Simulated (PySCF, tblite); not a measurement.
**C₆H₈BBrF₂: geometry, infrared bands and NMR shifts**

Wanted: the infrared bands and NMR shifts of C₆H₈BBrF₂ (`CC(/C=C\Br)=C/CB(F)F`), by calculation.

The runs use tblite 0.8.0 and PySCF 2.14.0, with density-fitted response routines of our own; the level of theory stands in each step. All values are computed, except where a source is named. Atoms are numbered from 0 throughout.

## Step 1: Starting geometry

18 atoms, charge 0, multiplicity 1; geometry from: force field or distance geometry start.

Bonds of the start (Å): C0–C1 1.50, C1–C2 1.44, C2–C3 1.34, C3–Br4 1.90, C1–C5 1.31, C5–C6 1.48, C6–B7 1.61, B7–F8 1.45, B7–F9 1.44, C0–H10 1.11, C0–H11 1.11, C0–H12 1.10, C2–H13 1.10, C3–H14 1.10, C5–H15 1.11, C6–H16 1.13, C6–H17 1.07.

## Step 2: Optimising the geometry with GFN2-xTB

What the job is given:

```
{"job": {"kind": "relax", "xc": "GFN2-xTB", "basis": "xTB"}, "charge": 0, "multiplicity": 1}
C     -1.497000    -1.475000     0.285700
C     -0.598800    -0.317000    -0.051100
C     -1.040900     1.052000    -0.123100
C     -2.308300     1.440800     0.061200
Br    -3.730300     0.264700     0.499900
C      0.657500    -0.638600    -0.248500
C      1.759900     0.291000    -0.585000
B      2.922900     0.263300     0.527200
F      3.802900    -0.887100     0.496900
F      3.464500     1.537000     0.906600
H     -0.967300    -2.452100     0.267300
H     -2.223700    -1.533100    -0.554200
H     -1.959900    -1.411700     1.286800
H     -0.369600     1.884100    -0.363000
H     -2.554600     2.506800    -0.015200
H      0.957400    -1.700300    -0.152900
H      2.290300    -0.097000    -1.508900
H      1.386100     1.278300    -0.741300
```

Launch:

```
OMP_NUM_THREADS=1 python probes_run.py task.json out
```

This one command runs all jobs of the session in turn.

Output:

```text
step      E/eV     max force
  0    -862.85125    3.587
  1    -863.41536    2.333
  2    -863.64324    3.406
  3    -863.83426    0.988
  4    -863.91936    0.813
  5    -864.00222    1.147
  6    -864.04240    0.936
  7    -864.08640    0.438
  8    -864.10590    0.296
  9    -864.11785    0.242
 10    -864.12429    0.187
 11    -864.12909    0.141
 12    -864.13248    0.158
 13    -864.13508    0.184
 14    -864.13710    0.154
 15    -864.13864    0.087
 16    -864.13964    0.072
 17    -864.14026    0.064
 18    -864.14075    0.071
 19    -864.14127    0.071
 20    -864.14189    0.067
 21    -864.14264    0.068
 22    -864.14347    0.067
 23    -864.14425    0.069
 24    -864.14492    0.067
 25    -864.14559    0.062
 26    -864.14634    0.067
 27    -864.14710    0.077
 28    -864.14769    0.060
 29    -864.14807    0.045
 30    -864.14837    0.041
 31    -864.14871    0.047
 32    -864.14910    0.050
 33    -864.14945    0.040
 34    -864.14975    0.044
 35    -864.15006    0.047
 36    -864.15041    0.040
 37    -864.15078    0.039
 38    -864.15113    0.043
 39    -864.15149    0.056
 40    -864.15187    0.063
 41    -864.15227    0.049
 42    -864.15257    0.036
 43    -864.15277    0.031
 44    -864.15291    0.037
 45    -864.15306    0.035
 46    -864.15320    0.030
 47    -864.15332    0.032
 48    -864.15341    0.025
 49    -864.15351    0.027
 50    -864.15363    0.028
 51    -864.15376    0.025
 52    -864.15386    0.023
 53    -864.15393    0.023
 54    -864.15402    0.027
 55    -864.15416    0.031
 56    -864.15431    0.028
 57    -864.15444    0.023
 58    -864.15452    0.021
 59    -864.15459    0.022
 60    -864.15470    0.031
 61    -864.15485    0.037
 62    -864.15502    0.033
 63    -864.15520    0.031
 64    -864.15542    0.042
 65    -864.15571    0.052
 66    -864.15606    0.049
 67    -864.15642    0.045
 68    -864.15679    0.050
 69    -864.15725    0.057
 70    -864.15787    0.063
 71    -864.15856    0.065
 72    -864.15921    0.057
 73    -864.15983    0.059
 74    -864.16054    0.063
 75    -864.16134    0.066
 76    -864.16162    0.119
 77    -864.16246    0.073
 78    -864.16294    0.054
 79    -864.16385    0.048
 80    -864.16578    0.092
 81    -864.16864    0.146
 82    -864.17138    0.182
 83    -864.17299    0.096
 84    -864.17526    0.151
 85    -864.17704    0.136
 86    -864.17926    0.093
 87    -864.18095    0.080
 88    -864.18194    0.076
 89    -864.18216    0.102
 90    -864.18303    0.070
 91    -864.18355    0.046
 92    -864.18418    0.038
 93    -864.18456    0.042
 94    -864.18494    0.049
 95    -864.18533    0.041
 96    -864.18562    0.039
 97    -864.18588    0.043
 98    -864.18609    0.039
 99    -864.18622    0.021
100    -864.18629    0.015
101    -864.18633    0.012
102    -864.18635    0.014
103    -864.18638    0.012
104    -864.18641    0.012
105    -864.18645    0.013
106    -864.18648    0.012
107    -864.18651    0.013
108    -864.18655    0.012
109    -864.18658    0.013
110    -864.18662    0.016
111    -864.18666    0.015
112    -864.18671    0.015
113    -864.18680    0.019
114    -864.18692    0.022
115    -864.18705    0.024
116    -864.18715    0.019
117    -864.18723    0.019
118    -864.18731    0.019
119    -864.18738    0.019
120    -864.18745    0.020
121    -864.18750    0.024
122    -864.18755    0.023
123    -864.18762    0.019
124    -864.18770    0.021
125    -864.18778    0.024
126    -864.18785    0.026
127    -864.18793    0.022
128    -864.18805    0.025
129    -864.18819    0.028
130    -864.18833    0.022
131    -864.18843    0.017
132    -864.18848    0.014
133    -864.18851    0.013
134    -864.18854    0.014
135    -864.18858    0.015
136    -864.18864    0.035
137    -864.18871    0.028
138    -864.18885    0.029
139    -864.18900    0.030
140    -864.18915    0.030
141    -864.18931    0.029
142    -864.18946    0.026
143    -864.18957    0.024
144    -864.18965    0.019
145    -864.18968    0.035
146    -864.18973    0.035
147    -864.18976    0.009
```

Relaxation path: (not every step is listed)

```csv
step,energy from step 0 (eV),largest force (eV/Å)
0,0.0000,3.5869
1,-0.5641,2.3331
2,-0.7920,3.4062
3,-0.9830,0.9881
4,-1.0681,0.8129
5,-1.1510,1.1469
6,-1.1911,0.9356
7,-1.2351,0.4377
8,-1.2546,0.2960
21,-1.2914,0.0679
34,-1.2985,0.0440
47,-1.3021,0.0324
60,-1.3034,0.0315
73,-1.3086,0.0588
86,-1.3280,0.0932
99,-1.3350,0.0207
112,-1.3355,0.0150
125,-1.3365,0.0242
138,-1.3376,0.0291
142,-1.3382,0.0258
143,-1.3383,0.0242
144,-1.3384,0.0190
145,-1.3384,0.0351
146,-1.3385,0.0347
147,-1.3385,0.0092
```

Distances of close pairs at the start and the end, largest changes first:

```csv
bond,before (Å),after (Å),change (Å)
B7–F8,1.449,1.316,-0.133
B7–F9,1.435,1.319,-0.117
C6–H16,1.134,1.089,-0.044
C1–C5,1.312,1.342,+0.030
C5–C6,1.481,1.510,+0.030
C6–B7,1.609,1.583,-0.027
C5–H15,1.107,1.081,-0.027
C0–H10,1.112,1.087,-0.024
```

The end geometry stands in the next job.

## Step 3: Harmonic vibrations with GFN2-xTB

What the job is given:

```
{"job": {"kind": "ir", "xc": "GFN2-xTB", "basis": "xTB"}, "charge": 0, "multiplicity": 1}
C     -1.474858    -1.547329     0.251811
C     -0.493637    -0.458336    -0.067636
C     -0.877782     0.932932     0.094568
C     -2.064793     1.506159     0.286885
Br    -3.772200     0.696586     0.354973
C      0.737747    -0.787091    -0.487128
C      1.846870     0.152768    -0.897078
B      2.625826     0.547248     0.422852
F      3.515413    -0.238195     0.990920
F      2.382718     1.655022     1.095466
H     -0.978128    -2.514322     0.254030
H     -2.272335    -1.576525    -0.488615
H     -1.926302    -1.387263     1.228801
H     -0.051315     1.632259     0.078780
H     -2.146999     2.574751     0.408614
H      0.999325    -1.834298    -0.539300
H      2.497850    -0.374884    -1.593316
H      1.443839     1.026838    -1.406283
```

Output:

```text
mode    cm-1     km/mol
  1       8.4      2.03
  2      27.2      0.36
  3      48.8      1.29
  4      65.7      0.86
  5     155.6      0.19
  6     171.5      0.59
  7     231.6      1.76
  8     258.6      0.29
  9     283.3      2.39
 10     302.0      3.58
 11     342.1      0.43
 12     429.7     33.25
 13     476.8     25.46
 14     515.5      0.91
 15     563.5     45.22
 16     592.2     29.93
 17     656.4      0.74
 18     732.7     17.06
 19     761.5     13.07
 20     819.3     15.43
 21     847.5      8.55
 22     876.0      1.28
 23     892.4      0.24
 24    1003.8      2.25
 25    1026.2      4.33
 26    1091.2     63.80
 27    1112.0     42.38
 28    1207.0     62.70
 29    1208.3      7.20
 30    1252.8    491.32
 31    1271.7     99.26
 32    1291.3    310.27
 33    1305.5     60.00
 34    1354.3     14.06
 35    1404.5      4.70
 36    1468.4      5.93
 37    1481.7     12.40
 38    1487.5     25.02
 39    1624.9     27.26
 40    1652.6     10.78
 41    3007.2     14.06
 42    3013.0     10.88
 43    3018.8     17.00
 44    3030.6     30.72
 45    3043.7     17.45
 46    3059.5      2.14
 47    3076.3     28.91
 48    3081.9     14.28
```

The strongest bands and the atoms that carry them (share of the mass-weighted mode):

```csv
cm⁻¹,km/mol,atoms
564,45.2,"B7 34 %, C3 18 %, C2 15 %"
1091,63.8,"H16 18 %, C6 14 %, H15 14 %, C5 13 %"
1112,42.4,"H17 38 %, C5 22 %, H16 12 %"
1207,62.7,"H16 43 %, H17 30 %, C6 21 %"
1253,491.3,"B7 62 %, F9 11 %"
1272,99.3,"H14 31 %, H15 20 %, B7 13 %, H13 12 %"
1291,310.3,"B7 62 %, F8 14 %"
1306,60.0,H13 63 %
```

## Step 4: Shielding tensors: PBE0/pcSseg-1

The job, as its differences from that of step 3:

```diff
@@ -1,2 +1,2 @@
-{"job": {"kind": "ir", "xc": "GFN2-xTB", "basis": "xTB"}, "charge": 0, "multiplicity": 1}
+{"job": {"kind": "nmr", "xc": "PBE0", "basis": "pcSseg-1"}, "charge": 0, "multiplicity": 1}
 C     -1.474858    -1.547329     0.251811
```

With the program's defaults for keys left out, this is: GIAO PBE0/pcSseg-1 NMR shielding, non-relativistic, gas phase.

Output:

```text
coarse grid: 73968 points
cycle   1  E = -3031.0181594776  dE =  6.931e-02  |g| = 9.613e-01  |ddm| = 4.098e+00
cycle   2  E = -3030.9675633647  dE =  5.060e-02  |g| = 9.799e-01  |ddm| = 1.030e+00
cycle   3  E = -3031.1052750142  dE = -1.377e-01  |g| = 2.087e-01  |ddm| = 7.129e-01
cycle   4  E = -3031.1119864048  dE = -6.711e-03  |g| = 7.884e-02  |ddm| = 2.009e-01
cycle   5  E = -3031.1133479923  dE = -1.362e-03  |g| = 2.170e-02  |ddm| = 7.659e-02
cycle   6  E = -3031.1134468320  dE = -9.884e-05  |g| = 4.975e-03  |ddm| = 2.004e-02
cycle   7  E = -3031.1134525204  dE = -5.688e-06  |g| = 1.763e-03  |ddm| = 6.074e-03
final grid: 157720 points
cycle   8  E = -3031.1134461637  dE =  1.889e-06  |g| = 3.254e-03  |ddm| = 5.231e-03
cycle   9  E = -3031.1134389185  dE =  7.245e-06  |g| = 6.182e-03  |ddm| = 8.388e-03
cycle  10  E = -3031.1134489150  dE = -9.996e-06  |g| = 2.717e-04  |ddm| = 5.557e-03
cycle  11  E = -3031.1134489335  dE = -1.859e-08  |g| = 5.094e-05  |ddm| = 2.767e-04
cycle  12  E = -3031.1134489341  dE = -5.502e-10  |g| = 1.372e-05  |ddm| = 5.623e-05
converged SCF energy = -3031.1134489341

GIAO shielding tensors (ppm)
atom      isotropic    diamagn.    paramagn.     s11        s22        s33       span
  0 C      159.100     245.649     -86.549    146.786    157.194    173.319     26.532
  1 C       42.755     259.587    -216.832    -66.926     41.769    153.423    220.350
  2 C       49.540     256.460    -206.919    -65.493     58.614    155.500    220.993
  3 C       56.229     248.642    -192.414    -26.510     66.069    129.126    155.636
  4 Br    2084.125    3123.637   -1039.512   1525.051   2072.116   2655.209   1130.157
  5 C       55.618     257.674    -202.057    -39.403     70.599    135.657    175.060
  6 C      168.984     254.516     -85.532    149.506    178.133    179.313     29.808
  7 B       75.687     192.830    -117.142     57.144     80.377     89.541     32.396
  8 F      243.194     465.897    -222.703     78.848    290.938    359.794    280.947
  9 F      246.460     468.835    -222.376     83.555    298.776    357.049    273.494
 10 H       29.881      30.198      -0.318     25.355     29.470     34.817      9.462
 11 H       28.811      28.636       0.174     23.484     29.903     33.044      9.560
 12 H       29.218      29.295      -0.078     24.279     30.400     32.974      8.696
 13 H       24.565      34.742     -10.177     20.565     22.029     31.100     10.535
 14 H       25.261      28.868      -3.607     19.001     25.695     31.086     12.084
 15 H       26.018      34.859      -8.841     22.443     25.305     30.307      7.864
 16 H       29.832      29.152       0.679     26.157     27.506     35.833      9.676
 17 H       29.579      32.276      -2.697     25.850     29.343     33.544      7.693
```

It took 54 s on 1 thread of Arm Neoverse V2, shared host; peak memory 1 GiB.

Shifts follow as δ = σ(reference) − σ, with reference shieldings (ppm) from runs at the same level and on the same kind of geometry: ¹H TMS 31.72, ¹³C TMS 186.9, ¹⁹F CFCl3 170.9, ¹¹B BF3·OEt2 100.1, ⁷⁹Br HBr 2622. The references are single molecules in the gas phase, so shifts against H2O, NH3, PH3, H3PO4 or CFCl3 are not on the usual liquid scales and can be off by tens of ppm. Atoms listed in one row are averaged.

```csv
atoms,environment,σ (ppm),δ (ppm),δ scaled to CDCl3
C1,fully substituted alkene carbon,42.8,144.2,138.8
C2,alkene CH,49.5,137.4,132.2
C5,alkene CH,55.6,131.3,126.2
C3,alkene CH,56.2,130.7,110.8
C0,allylic methyl carbon,159.1,27.8,25.2
C6,allylic sp3 CH2 bonded to B,169.0,17.9,15.6
H13,hydrogen on an alkene CH,24.57,7.15,6.85
H14,hydrogen on an alkene CH,25.26,6.46,6.19
H15,hydrogen on an alkene CH,26.02,5.70,5.48
"H10, H11, H12",hydrogen on an allylic methyl carbon,29.30,2.41,2.38
"H16, H17",hydrogen on an allylic sp3 CH2 bonded to B,29.71,2.01,2.00
Br4,bromine bonded to C,2084,538,–
B7,"boron bonded to C, 2 F",75.7,24.4,–
"F8, F9",fluorine bonded to B,244.8,-73.9,–
```

The scaled column applies a straight-line fit of computed shieldings to shifts measured in CDCl3, with any fitted terms for Cl, Br or S neighbours, and one for carbons that bear F (root-mean-square error 0.16 ppm for H, 1.9 ppm for C).

The run also stored atomic charges by several schemes (e):

```csv
atoms,Mulliken,IAO,Hirshfeld,ESP fit
C0,-0.12,-0.42,-0.13,-0.54
C1,-0.33,0.00,0.00,0.17
C2,-0.08,-0.16,-0.05,0.09
C3,-0.09,-0.23,-0.05,-0.45
Br4,-0.12,0.02,0.01,0.00
C5,-0.16,-0.14,-0.04,-0.24
C6,-0.37,-0.47,-0.15,-0.47
B7,0.78,0.74,0.32,0.71
"F8, F9",-0.29,-0.31,-0.14,-0.28
```

Mayer bond orders: C0–C1 1.07, C1–C2 1.11, C2–C3 1.82, C3–Br4 1.06, C1–C5 1.80, C5–C6 1.06, C6–B7 0.94, B7–F8 1.13, B7–F9 1.10.

## Step 5: What came out

```
                                                                 quantity                                       value
                                strongest single infrared mode (GFN2-xTB)                       1253 cm⁻¹, 491 km/mol
                                             zero-point energy (GFN2-xTB)                               81.0 kcal/mol
                                   ¹³C shifts against TMS (PBE0/pcSseg-1)  144.2, 137.4, 131.3, 130.7, 27.8, 17.9 ppm
   ¹H shifts against TMS (PBE0/pcSseg-1, means over atoms taken as alike)            7.15, 6.46, 5.70, 2.41, 2.01 ppm
                                  ⁷⁹Br shifts against HBr (PBE0/pcSseg-1)                                     538 ppm
                              ¹¹B shifts against BF3·OEt2 (PBE0/pcSseg-1)                                    24.4 ppm
¹⁹F shifts against CFCl3 (PBE0/pcSseg-1, means over atoms taken as alike)                                   -73.9 ppm
```

**Reading.** Relaxing lowered the energy by 1.339 eV in 147 steps; the close pair that moved most is B7–F8, from 1.449 to 1.316 Å. No mode is imaginary among the 48: a minimum at this level. The strongest single mode, at 1253 cm⁻¹, moves mainly B7. GFN2-xTB is a fitted tight-binding method: band positions and strengths are rough. Its intensities can rank the bands wrongly. C3 stands next to heavy halogen, whose spin-orbit shielding this run leaves out, so the computed shift lies too far downfield, most of all for carbon beside Br or I. At PBE0/pcSseg-1: Shielding is most anisotropic at Br4 (span 1130 ppm, paramagnetic term -1040 ppm). Spin-orbit coupling is left out, which matters for shieldings and couplings at and beside the heavy atoms.
